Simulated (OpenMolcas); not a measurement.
# Re⁶⁺ among point charges: CASSCF and CASPT2 levels and susceptibility

How does a field of 5 point charges split the states of Re⁶⁺, and what χT follows?

Method: state-averaged CASSCF and CASPT2, spin-orbit coupling by RASSI with atomic mean-field integrals. Code: OpenMolcas 26.06.

## (1) Starting point

| Property | Result |
| --- | --- |
| Species | Re⁶⁺ (rhenium, Z = 75, 69 electrons) |
| Basis | ANO-RCC-VDZP [7s6p4d2f1g], 68 functions |
| Scalar Hamiltonian | DKH2, point nucleus |
| Inactive shells | 1s 2s 2p 3s 3p 3d 4s 4p 4d 4f 5s 5p |
| Active space | 1 electron in 5 orbitals (5d) |
| Some configurations of this space | 5d |
| Orbitals | optimised for each spin and parity, averaged over all roots |

The outer shells:

5d
```
5d [↑ ][  ][  ][  ][  ]
```

The ion sits among 5 point charges of -2 e arranged as a trigonal bipyramid (D3h), 1.92 Å from the ion, with the axial distance 2.266 Å.

Each step is its own input file, run in one work folder so that later steps find the files of earlier ones. Labels, J, g values, rates, χT and fits are worked out afterwards by a script from the matrices that RASSI stores.

## (2) One- and two-electron integrals

a.inp reads:

```
&GATEWAY
Coord
1

Re 0.0 0.0 0.0
Basis=ANO-RCC-VDZP
Group=NoSym
NoMove
AngMom=0.0 0.0 0.0
AMFI
XField
5 Angstrom 0
1.920000 0.000000 0.000000 -2.000000
-0.960000 1.662769 0.000000 -2.000000
-0.960000 -1.662769 0.000000 -2.000000
0.000000 0.000000 2.265600 -2.000000
0.000000 0.000000 -2.265600 -2.000000
&SEWARD
```

On the command line:

```bash
> OMP_NUM_THREADS=1 MOLCAS_MEM=1689 MOLCAS_PROJECT=a pymolcas a.inp > a.log
```

Output:

```text
Basis set label: RE.ANO-RCC...7S6P4D2F1G.

      Electronic valence basis set:
      ------------------
      Associated Effective Charge  75.000000 au
      Associated Actual Charge     75.000000 au
      Nuclear Model: Point charge

      Shell  nPrim  nBasis  Cartesian Spherical Contaminant
         s      24       7        X
         p      21       6        X
         d      15       4                 X
         f      11       2                 X
         g       4       1                 X
                  Relativistic Douglas-Kroll-Hess integrals:
                    - DKH order of Hamiltonian: 2
                    - DKH order of Properties : 0
                  Atomic mean-field integrals
```

## (3) Reference wave functions, doublets, 5 roots

a.inp reads:

```
&RASSCF
FileOrb=start.orb
Symmetry=1
Spin=2
nActEl=1 0 0
Inactive=34
Ras2=5
CIRoot=5 5 1
SDav=5
CIMx=300
Iter=120 100
PrWF=0.3
OrbListing=Nothing
MaxOrb=0
>>> COPY $Project.JobIph JOB001
```

start.orb holds the contracted functions of the basis, ordered by shell, or the orbitals of the step before.

Output:

```text
Wave function specifications:
      -----------------------------

      Number of closed shell electrons          68
      Number of electrons in active shells       1
      Max number of holes in RAS1 space          0
      Max nr of electrons in RAS3 space          0
      Number of inactive orbitals               34
      Number of active orbitals                  5
      Number of secondary orbitals              29
      Spin quantum number                      0.5
      State symmetry                             1
Orbital specifications:
      -----------------------

      Symmetry species                           1
                                                 a
      Frozen orbitals                            0
      Inactive orbitals                         34
      Active orbitals                            5
      RAS1 orbitals                              0
      RAS2 orbitals                              5
      RAS3 orbitals                              0
      Secondary orbitals                        29
      Deleted orbitals                           0
      Number of basis functions                 68
      Number of CSFs                             5
      Number of root(s) required                 5
      Iter CI   SX   CI       RASSCF       Energy    max ROT     max BLB   max BLB  Level Ln srch  Step   QN
          iter iter root      energy       change     param      element    value   shift minimum  type update
 Nr of preliminary CI iterations:   1
      Total energies have been shifted. Add               -16000.00 au
        1   1    9    0  -684.20581635    0.00E+00   3.13E-01*  32  42 1  4.38E-01*  0.00   0.00    SX    NO
        2   1    8    0  -684.45243875   -2.47E-01*  2.46E-02   25  54 1 -2.55E-01*  0.02   0.00    SX    NO
        3   1    8    0  -684.46994447   -1.75E-02*  2.80E-02   27  56 1  1.80E-01*  0.00   0.00    SX    NO
        4   1    8    0  -684.47840314   -8.46E-03*  2.28E-02   27  56 1 -1.29E-01*  0.01   0.00    SX    NO
        5   1    8    0  -684.48268344   -4.28E-03*  9.20E-03   27  56 1  9.71E-02*  0.00   0.58    LS   YES
        6   1    6    0  -684.48792094   -5.24E-03*  7.31E-04   27  56 1  4.88E-03*  0.00   1.05    QN   YES
        7   1    5    0  -684.48793438   -1.34E-05* -9.72E-05   32  39 1  1.15E-04*  0.00   1.00    QN   YES
        8   1    4    0  -684.48793440   -1.36E-08* -2.11E-05   33  35 1 -3.10E-05   0.00   1.10    QN   YES
        9   1    3    0  -684.48793440   -8.62E-10   1.58E-06   34  47 1 -3.61E-06   0.00   0.99    QN   YES
      Convergence after  9 iterations
       10   1    3    0  -684.48793440   -2.91E-11   1.58E-06   34  47 1 -2.83E-07   0.00   0.99    QN   YES
      Natural orbitals and occupation numbers for root  1
      sym 1:   0.000000   1.000000   0.000000  -0.000000   0.000000
      Natural orbitals and occupation numbers for root  2
      sym 1:  -0.000000   0.000000   0.000000   1.000000  -0.000000
      Natural orbitals and occupation numbers for root  3
      sym 1:   1.000000   0.000000   0.000000   0.000000  -0.000000
::    RASSCF root number  1 Total energy: -16684.50319703
::    RASSCF root number  2 Total energy: -16684.50319703
::    RASSCF root number  3 Total energy: -16684.47815510
::    RASSCF root number  4 Total energy: -16684.47815509
::    RASSCF root number  5 Total energy: -16684.47696774
```

## (4) RASSI: spin-orbit coupling between the states

a.inp reads:

```
&RASSI
NrOfJobIphs=1 5
1 2 3 4 5
IphNames
JOB001
EJob
SpinOrbit
DIPRint=1.0
SOCoupling=1000.0
Subsets=2
Property=9
'ANGMOM' 1 'ANGMOM' 2 'ANGMOM' 3 'MLTPL  1' 1 'MLTPL  1' 2 'MLTPL  1' 3
'AMFI' 1 'AMFI' 2 'AMFI' 3
SOProperty=3
'ANGMOM' 1 'ANGMOM' 2 'ANGMOM' 3
```

Output:

```text
SPIN-FREE ENERGIES:
  (Shifted by EMIN (a.u.) =     -16684.5031970326)

 SF State       Relative EMIN(au)   Rel lowest level(eV)    D:o, cm**(-1)      L_eff

     1             0.0000000000        0.0000000000              0.0000         2.0
     2             0.0000000015        0.0000000422              0.0003         2.0
     3             0.0250419340        0.6814257397           5496.0692         2.0
     4             0.0250419422        0.6814259629           5496.0710         2.0
     5             0.0262292924        0.7137354058           5756.6643         2.0
     Dipole printing threshold changed to   1.00000000E+00

++ Dipole transition strengths (spin-free states):
   -----------------------------------------------
     for osc. strength at least  1.00000000E+00

  ( Max oscillator strength is only    4.6622079409752767E-006 )
--
Eigenvalues of complex Hamiltonian:
   -----------------------------------
  (Shifted by EMIN (a.u.) =     -16684.5031970326)

 SO State       Relative EMIN(au)   Rel lowest level(eV)    D:o, cm**(-1)     J-value

     1            -0.0255042102        0.0000000000              0.0000         1.5
     2            -0.0255042102        0.0000000000              0.0000         1.5
     3            -0.0155271533        0.2714895470           2189.7109         0.9
     4            -0.0155271533        0.2714895470           2189.7109         0.9
     5             0.0294256302        1.4947171034          12055.7065         2.0
     6             0.0294256302        1.4947171034          12055.7065         2.0
     7             0.0407820620        1.8037413554          14548.1552         2.4
     8             0.0407820620        1.8037413554          14548.1552         2.4
     9             0.0471368414        1.9766637115          15942.8680         1.2
    10             0.0471368414        1.9766637115          15942.8680         1.2
Weights of the five most important spin-orbit-free states for each spin-orbit state.

 SO State  Total energy (au)           Spin-free states, spin, and weights
 -------------------------------------------------------------------------------------------------------
    1        -0.025504       1 0.5  0.3902    2 0.5  0.3902    5 0.5  0.2195    4 0.5  0.0000    3 0.5  0.0000
    2        -0.025504       1 0.5  0.3902    2 0.5  0.3902    5 0.5  0.2195    4 0.5  0.0000    3 0.5  0.0000
    3        -0.015527       3 0.5  0.2945    4 0.5  0.2945    2 0.5  0.2055    1 0.5  0.2055    5 0.5  0.0000
    4        -0.015527       3 0.5  0.2945    4 0.5  0.2945    2 0.5  0.2055    1 0.5  0.2055    5 0.5  0.0000
    5         0.029426       1 0.5  0.2945    2 0.5  0.2945    3 0.5  0.2055    4 0.5  0.2055    5 0.5  0.0000
    6         0.029426       1 0.5  0.2945    2 0.5  0.2945    3 0.5  0.2055    4 0.5  0.2055    5 0.5  0.0000
    7         0.040782       5 0.5  0.7805    2 0.5  0.1098    1 0.5  0.1098    4 0.5  0.0000    3 0.5  0.0000
    8         0.040782       5 0.5  0.7805    2 0.5  0.1098    1 0.5  0.1098    4 0.5  0.0000    3 0.5  0.0000
    9         0.047137       4 0.5  0.5000    3 0.5  0.5000    5 0.5  0.0000    2 0.5  0.0000    1 0.5  0.0000
   10         0.047137       4 0.5  0.5000    3 0.5  0.5000    5 0.5  0.0000    2 0.5  0.0000    1 0.5  0.0000
 -------------------------------------------------------------------------------------------------------
```

These steps: 2 s of run time, 1 thread of Arm Neoverse V2, shared host.

Spin-free states, with their symmetry labels:

| state | degeneracy | E (cm-1) | free-ion L (%) |
| --- | --- | --- | --- |
| 2E | 2 | 0 | D (100) |
| 2E | 2 | 5496 | D (100) |
| 2A1 | 1 | 5757 | D (100) |

With spin-orbit coupling:

```json
{"E (cm-1)": "0.0", "Degeneracy": "2", "Label": "E1/2", "2S+1": "2", "g": "0.44 1.59 1.59"}
{"E (cm-1)": "2190", "Degeneracy": "2", "Label": "E3/2", "2S+1": "2", "g": "0.00 0.00 2.81"}
{"E (cm-1)": "12056", "Degeneracy": "2", "Label": "E3/2", "2S+1": "2", "g": "0.00 0.00 3.17"}
{"E (cm-1)": "14548", "Degeneracy": "2", "Label": "E1/2", "2S+1": "2", "g": "1.56 3.59 3.59"}
{"E (cm-1)": "15943", "Degeneracy": "2", "Label": "E1/2", "2S+1": "2", "g": "0.00 0.00 5.98"}
```

Labels of spin-orbit levels are those of the rotation subgroup (D3 for D3h). Principal g values are given for doublets only; a zero marks a field direction without first-order Zeeman splitting.

Powder χT (cm³ K/mol): 0.16 at 2 K, 0.16 at 5 K, 0.16 at 10 K, 0.16 at 20 K, 0.17 at 50 K, 0.17 at 100 K, 0.17 at 150 K, 0.18 at 200 K, 0.18 at 250 K, 0.18 at 300 K.

Orbitals of the lowest block (energies include the constant potential of the surroundings):

| shell | space | energy (hartree) | mean occupation | ⟨r²⟩ (bohr²) |
| --- | --- | --- | --- | --- |
| 1s | inactive | -2643.1974 | 2.000 | 0.000416 |
| 2s | inactive | -464.1091 | 2.000 | 0.00679 |
| 2p | inactive | -406.7572 | 6.000 | 0.00563 |
| 3s | inactive | -110.0072 | 2.000 | 0.0443 |
| 3p | inactive | -92.6810 | 6.000 | 0.0450 |
| 3d | inactive | -72.1761 | 10.000 | 0.0377 |
| 4s | inactive | -24.4178 | 2.000 | 0.220 |
| 4p | inactive | -18.6010 | 6.000 | 0.248 |
| 4d | inactive | -10.9880 | 10.000 | 0.290 |
| 4f | inactive | -2.5157 | 14.000 | 0.397 |
| 5s | inactive | -3.9181 | 2.000 | 1.20 |
| 5p | inactive | -2.2528 | 6.000 | 1.53 |
| 5d | RAS2 |  | 1.000 | 2.55 |

## (5) CASPT2: IPEA 0.25, imaginary shift 0.1 (closed shells correlated: 4f 5s 5p)

a.inp reads:

```
>>> COPY JOB001 $Project.JobIph
&CASPT2
Multistate=5 1 2 3 4 5
NoMult
Frozen=23
IPEA=0.25
Imaginary=0.1
MaxIter=60
WThr=0.0 0.3 0.05
PrWF=0.5
NoMix
```

On the command line:

```bash
> OMP_NUM_THREADS=1 MOLCAS_MEM=1689 MOLCAS_PROJECT=a pymolcas a.inp > a.log
```

Output:

```text
Orbital specifications:
      -----------------------

      Symmetry species                           1
                                                 a
      Frozen orbitals                           23
      Inactive orbitals                         11
      Active orbitals                            5
      Secondary orbitals                        29
      Deleted orbitals                           0
      Number of basis functions                 68
Type of calculation                        SS-CASPT2
      Fock operator                              state-specific
      IPEA shift                                 0.25
      Real shift                                 0.00
      Imaginary shift                            0.10
      The input orbitals will be transformed to quasi-canonical
Reference energy:      -16684.5031970326
      E2 (Non-variational):      -0.6811315883
      Shift correction:          -0.0000790521
      E2 (Variational):          -0.6812106404
      Total energy:          -16685.1844076730
      Residual norm:              0.0000000813
      Reference weight:           0.93991
      Contributions to the CASPT2 correlation energy
      Active & Virtual Only:          0.0000000000
      One Inactive Excited:          -0.0455991584
      Two Inactive Excited:          -0.6355324299
Reference energy:      -16684.5031970311
      E2 (Non-variational):      -0.6811317121
      Shift correction:          -0.0000790526
      E2 (Variational):          -0.6812107647
      Total energy:          -16685.1844077958
      Residual norm:              0.0000000788
      Reference weight:           0.93991
      Contributions to the CASPT2 correlation energy
      Active & Virtual Only:          0.0000000000
      One Inactive Excited:          -0.0455993144
      Two Inactive Excited:          -0.6355323977
::    CASPT2 Root  1     Total energy: -16685.18440767
::    CASPT2 Root  2     Total energy: -16685.18440780
::    CASPT2 Root  3     Total energy: -16685.15966684
::    CASPT2 Root  4     Total energy: -16685.16006695
::    CASPT2 Root  5     Total energy: -16685.15826247
```

This run: 1.4 s of run time, 1 thread of Arm Neoverse V2, shared host.

SS-CASPT2: lowest energy less the reference's lowest, -0.6812 hartree; reference weights 0.940.

States without spin-orbit coupling:

| state | degeneracy | E (cm-1) | free-ion L (%) |
| --- | --- | --- | --- |
| 2E | 2 | 0 | D (100) |
| 2E | 2 | 5386 | D (100) |
| 2A1 | 1 | 5738 | D (100) |

With spin-orbit coupling:

| E (cm-1) | Degeneracy | Label | 2S+1 | g |
| --- | --- | --- | --- | --- |
| 0 | 2 | E1/2 | 2 | 0.44 1.59 1.59 |
| 2130 | 2 | E3/2 | 2 | 0.00 0.00 2.80 |
| 12010 | 2 | E3/2 | 2 | 0.00 0.00 3.18 |
| 14540 | 2 | E1/2 | 2 | 1.56 3.59 3.59 |
| 15840 | 2 | E1/2 | 2 | 0.00 0.00 5.98 |

Powder χT (cm³ K/mol): 0.16 at 2 K, 0.16 at 5 K, 0.16 at 10 K, 0.16 at 20 K, 0.17 at 50 K, 0.17 at 100 K, 0.17 at 150 K, 0.18 at 200 K, 0.18 at 250 K, 0.18 at 300 K.

## (6) The methods side by side

A. CASSCF
B. SS-CASPT2, IPEA 0.25, imaginary shift 0.1 (closed shells correlated: 4f 5s 5p)

| method | ground state | first state of that spin (cm-1) | first gap with spin-orbit (cm-1) | χT at 300 K |
| --- | --- | --- | --- | --- |
| A | 2E | 2E 5496 | 2189.7 | 0.18 |
| B | 2E | 2E 5386 | 2128.7 | 0.18 |

## (7) Summary of results

| quantity | value |
| --- | --- |
| method | SS-CASPT2, IPEA 0.25, imaginary shift 0.1 (closed shells correlated: 4f 5s 5p) |
| spin-free ground state | 2E, 2-fold in its orbital part |
| first state of the same spin within the active space | 2E at 5390 cm⁻¹ |
| lowest level | 2-fold E1/2, g = 0.44, 1.59, 1.59 |
| next level | 2128.7 cm⁻¹ |
| χT at 300 K | 0.18 cm³ K/mol |
| effective moment at 300 K | 1.21 μB |

Cost by method:

| method | time of its own steps | time with the reference |
| --- | --- | --- |
| A. CASSCF | 2 s | 2 s |
| B. SS-CASPT2, IPEA 0.25, imaginary shift 0.1, +4f 5s 5p | 1.4 s | 3.4 s |

Times are of one thread on a shared host.

**Reading.** The spin-free ground state (2E) comes to 100 % from free-ion D terms and keeps the highest spin of the shell. χT at 300 K is 0.18, against 0.38 cm³ K/mol for the spin alone, so orbital moment lowers it. CASPT2 does not keep the components of a term degenerate, and the means are used. The field of point charges can differ much from that of real complexes. Point charges carry no covalency, so the field is a model and not that of real ligands.
